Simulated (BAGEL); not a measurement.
# UHF/STO-3G (density fitting with qzvpp-jkfit) run of C3H3 (SMILES [C]1=CC1)

Aim: the electronic atomisation energy of C3H3 at UHF/STO-3G (density fitting with qzvpp-jkfit), from 3 runs. 

The results are computed with BAGEL 1.2.2.

8 further runs of the same task are left out: 8 set aside as unsound or not needed.

### 1 Starting point

The species is C3H3 (6 atoms), meant as a doublet with charge 0. As SMILES, `[C]1=CC1`. The shape is that of a GFN2-xTB optimisation.

Bond lengths: C1–C2 1.283 Å, C1–C3 1.482 Å, C2–C3 1.580 Å, C2–H4 1.061 Å, C3–H5 1.083 Å, C3–H6 1.083 Å. Angles: C1–C2–C3 61.3°, C2–C1–C3 69.3°, C1–C3–C2 49.4°, C1–C2–H4 158.5°, C3–C2–H4 140.2°, C1–C3–H5 120.2°, C1–C3–H6 120.2°, C2–C3–H5 118.5°, C2–C3–H6 118.5°, H5–C3–H6 114.5°.

### 2 The energy at UHF/STO-3G (density fitting with qzvpp-jkfit)

The input, input.json:

```json
{ "bagel": [

{
  "title": "molecule",
  "basis": "sto-3g",
  "df_basis": "qzvpp-jkfit",
  "angstrom": true,
  "geometry": [
    { "atom": "C", "xyz": [    0.699400,   -0.881640,    0.370740 ] },
    { "atom": "C", "xyz": [   -0.367750,   -0.785330,   -0.334650 ] },
    { "atom": "C", "xyz": [    0.278830,    0.534190,    0.246570 ] },
    { "atom": "H", "xyz": [   -1.193360,   -1.097840,   -0.922470 ] },
    { "atom": "H", "xyz": [   -0.214360,    1.031210,    1.073060 ] },
    { "atom": "H", "xyz": [    0.797250,    1.199410,   -0.433240 ] }
  ]
},
{ "title": "uhf", "nopen": 1 },
{ "title": "print", "file": "orbitals.molden", "orbitals": true }

]}
```

Started as:

```
$ BAGEL_NUM_THREADS=1 BAGEL input.json > input.out
```

What it wrote:

```text
* using 1 threads per process

  ===============================================================
  ===============================================================

  *** Geometry ***

  { "atom" : "C", "xyz" : [      1.321674,     -1.666058,      0.700597 ] },
  { "atom" : "C", "xyz" : [     -0.694947,     -1.484059,     -0.632397 ] },
  { "atom" : "C", "xyz" : [      0.526912,      1.009473,      0.465950 ] },
  { "atom" : "H", "xyz" : [     -2.255124,     -2.074617,     -1.743216 ] },
  { "atom" : "H", "xyz" : [     -0.405082,      1.948704,      2.027790 ] },
  { "atom" : "H", "xyz" : [      1.506584,      2.266556,     -0.818705 ] },

  Number of auxiliary basis functions:      279

  Since a DF basis is specified, we compute 2- and 3-index integrals:
    o Being stored without compression. Storage requirement is 0.001 GB

  Number of basis functions:       18
  Number of electrons      :       21

    * METHOD: MOLECULE                             0.04

  *** Open-shell HF ***

  === Nuclear Repulsion ===
    57.5037722703

      * DIIS with orbital gradients will be used.

  === UHF iteration (sto-3g) ===
      0       -113.68069086          0.03540538           0.00
      1       -113.72058440          0.02160068           0.00
      2       -113.73107706          0.01299375           0.00
      3       -113.73626335          0.00462628           0.00
      4       -113.73949447          0.00248233           0.00
      5       -113.74157948          0.00121139           0.00
      6       -113.74344336          0.00070911           0.00
      7       -113.74514542          0.00052853           0.00
      8       -113.74820441          0.00036829           0.00
      9       -113.74976293          0.00026152           0.00
     10       -113.75044139          0.00013048           0.00
     11       -113.75046757          0.00008358           0.00
     12       -113.75046852          0.00004460           0.00
     13       -113.75047038          0.00002204           0.00
     14       -113.75047083          0.00000628           0.00
     15       -113.75047108          0.00000347           0.00
     16       -113.75047118          0.00000213           0.00
     17       -113.75047121          0.00000065           0.00
     18       -113.75047121          0.00000024           0.00
     19       -113.75047121          0.00000012           0.00
     20       -113.75047121          0.00000005           0.00
     21       -113.75047121          0.00000002           0.00
     22       -113.75047121          0.00000001           0.00
     23       -113.75047121          0.00000001           0.00
    * SCF iteration converged.

    * S^2 (UHF) is 1.0821

    * Permanent dipole moment:
           (    0.204385,     0.024042,     0.139531) a.u.

    * METHOD: UHF                                  0.11

    * METHOD: PRINT                                0.00

  ===============================================================
```

Run time: 0.28 s. Hardware: 1 thread of Arm Neoverse V2, shared host.

### 3 The C atom

The input, calc.json:

```json
{ "bagel": [

{
  "title": "molecule",
  "basis": "sto-3g",
  "df_basis": "qzvpp-jkfit",
  "angstrom": "true",
  "geometry": [
    { "atom": "C", "xyz": [       0.000000,       0.000000,       0.000000 ] }
  ]
},

{
  "title": "uhf",
  "nopen": 2
},

{
  "title": "print",
  "file": "orbitals.molden",
  "orbitals": "true"
}

]}
```

Run the same way, it converges to -37.19852 Eh (log not shown).

### 4 The H atom, same level

The input, input.json:

```json
{ "bagel" : [

{
  "title" : "molecule",
  "basis" : "sto-3g",
  "df_basis" : "qzvpp-jkfit",
  "angstrom" : true,
  "geometry" : [
    { "atom" : "H", "xyz" : [       0.000000,       0.000000,       0.000000 ] }
  ]
},

{ "title" : "uhf", "charge" : 0, "nopen" : 1 },

{ "title" : "print", "file" : "orbitals.molden", "orbitals" : true }

]}
```

Run the same way, it converges to -0.46658 Eh (log not shown).

### 5 Summary of results

Level: UHF/STO-3G (density fitting with qzvpp-jkfit).

| quantity | value |
| --- | --- |
| molecule: total energy | -113.75047 Eh |
| molecule: dipole moment | 0.63 D |
| molecule: ⟨S²⟩ | 1.082 |
| C atom: total energy | -37.19852 Eh |
| C atom: dipole moment | 0.00 D |
| C atom: ⟨S²⟩ | 2.000 |
| H atom: total energy | -0.46658 Eh |
| H atom: dipole moment | 0.00 D |
| H atom: ⟨S²⟩ | 0.750 |
| electronic atomisation energy | 20.549 eV |

What this shows: Taking the molecule apart into free atoms costs 20.55 eV (474 kcal/mol), before zero-point energy and without spin-orbit coupling. Hartree–Fock lacks the correlation of the bonding pairs, which as a rule makes this value much too low; in minimal bases other errors can mask that. In a minimal basis such a difference can be off by several eV, whatever the method. ⟨S²⟩ (molecule) is 1.08 where a pure doublet has 0.75: the reference is spin-contaminated.
